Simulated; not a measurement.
# ClFHIOTi: vertical spin-state energies from a Python script

The task is vertical spin-state energies, for ClFHIOTi. SMILES: [OH][Ti]([F])([Cl])[I].

Computed with an electronic-structure code through its Python package. Level of theory: PBE0/def2-SVPD.

## (1) The system

Bond lengths: O1–Ti2 1.978 Å, Ti2–F3 1.898 Å, Ti2–Cl4 2.271 Å, Ti2–I5 2.719 Å, O1–H6 1.057 Å. Angles: O1–Ti2–F3 108.3°, O1–Ti2–Cl4 110.3°, O1–Ti2–I5 111.3°, F3–Ti2–Cl4 107.9°, F3–Ti2–I5 109.0°, Cl4–Ti2–I5 110.0°, Ti2–O1–H6 101.0°.

The script holds or builds the structure itself.

## (2) The script

The input, spin_clfhioti.py:

```python
# -*- coding: utf-8 -*-
import warnings

import dft

BASIS = "def2-SVPD"
FUNCTIONAL = "pbe0"

GEOMETRY = """
O     0.29020   -0.10510    1.66560
Ti    0.19760   -0.17990   -0.30860
F     1.85540   -0.83580   -0.95890
Cl   -1.42970   -1.62070   -0.96790
I    -0.25830    2.28240   -1.36780
H    -0.61300    0.39520    1.89130
"""


def main():
    warnings.simplefilter("ignore", dft.DeckWarning)

    clfhioti = dft.Crystal.molecule()
    for line in GEOMETRY.strip().splitlines():
        symbol, *xyz = line.split()
        clfhioti = clfhioti.atom(symbol, [float(v) for v in xyz])

    base = clfhioti.calculation().basis(gaussian=BASIS).functional(FUNCTIONAL)
    found = {}
    for unpaired in [0, 2]:
        rep = base.spin("collinear", total=unpaired).run().report
        s = unpaired / 2
        found[unpaired] = rep["free_energy_ev"]
        print(f"2S+1 = {unpaired + 1}: E = {found[unpaired]:.5f} eV, <S^2> = {abs(rep['mean_field']['state']['spin_squared']):.3f} (pure state {s * (s + 1):.2f})")
    lowest = min(found, key=found.get)
    for unpaired, e in found.items():
        print(f"multiplicity {unpaired + 1}: {23.060548 * (e - found[lowest]):.1f} kcal/mol above the lowest")


if __name__ == "__main__":
    main()
```

## (3) What the engine is handed

The engine receives this input (first run):

```yaml
crystal:
  periodic: [false, false, false]
  atoms:
    - { symbol: O, position_ang: [0.2902, -0.1051, 1.6656] }
    - { symbol: Ti, position_ang: [0.1976, -0.1799, -0.3086] }
    - { symbol: F, position_ang: [1.8554, -0.8358, -0.9589] }
    - { symbol: Cl, position_ang: [-1.4297, -1.6207, -0.9679] }
    - { symbol: I, position_ang: [-0.2583, 2.2824, -1.3678] }
    - { symbol: H, position_ang: [-0.613, 0.3952, 1.8913] }
basis:
  gaussian:
    orbitals: def2-SVPD
hamiltonian:
  xc: pbe0
magnetization:
  spin_polarized: true
  initial_magnetization: 0.0
```

## (4) Launch

Command:

```
$ python spin_clfhioti.py
```

The program printed:

```text
2S+1 = 1: E = -48500.70867 eV, <S^2> = 0.000 (pure state 0.00)
2S+1 = 3: E = -48498.58162 eV, <S^2> = 2.006 (pure state 2.00)
multiplicity 1: 0.0 kcal/mol above the lowest
multiplicity 3: 49.1 kcal/mol above the lowest
```

Run time: 2.2 min. Hardware: 1 thread of Intel Xeon Platinum 8259CL at 2.50GHz (Skylake/Cascade Lake), shared host; peak memory 0.77 GiB.

## (5) Inputs of later runs

The engine's inputs for the other runs:

Run 2, against run 1:

```diff
@@ -17 +17 @@
-  initial_magnetization: 0.0
+  initial_magnetization: 2.0
```

Lines on the test bed's own set-up are left out of the output.

A comment line of the script is reworded here; the code is as run.

## (6) The runs side by side

From the records of these 2 runs:

| run | 2S+1 | energy from run 1 (eV) | <S²> | SCF cycles | CPU time (s) |
| --- | --- | --- | --- | --- | --- |
| 1 | 1 | 0.0000 | 0.00 | 23 | 40 |
| 2 | 3 | 2.1270 | 2.01 | 87 | 94 |

## (7) Outcome

| quantity | value |
| --- | --- |
| runs compared | 2 |
| lowest | run 1 (2S+1 = 1) |
| next above it by | 2.127 eV |

In order: multiplicity 1 (+0.00 eV) and multiplicity 3 (+2.13 eV), all at the one geometry. Reading the output:
- The geometry is a force-field or estimated start, not a minimum of this method, and the basis set is short of its limit. All parts are taken at fixed geometry, without zero-point energy.
- def2 sets replace the cores of elements past krypton by effective core potentials.
- Spin-orbit coupling, which mixes and shifts the spin states of heavy atoms, is left out.
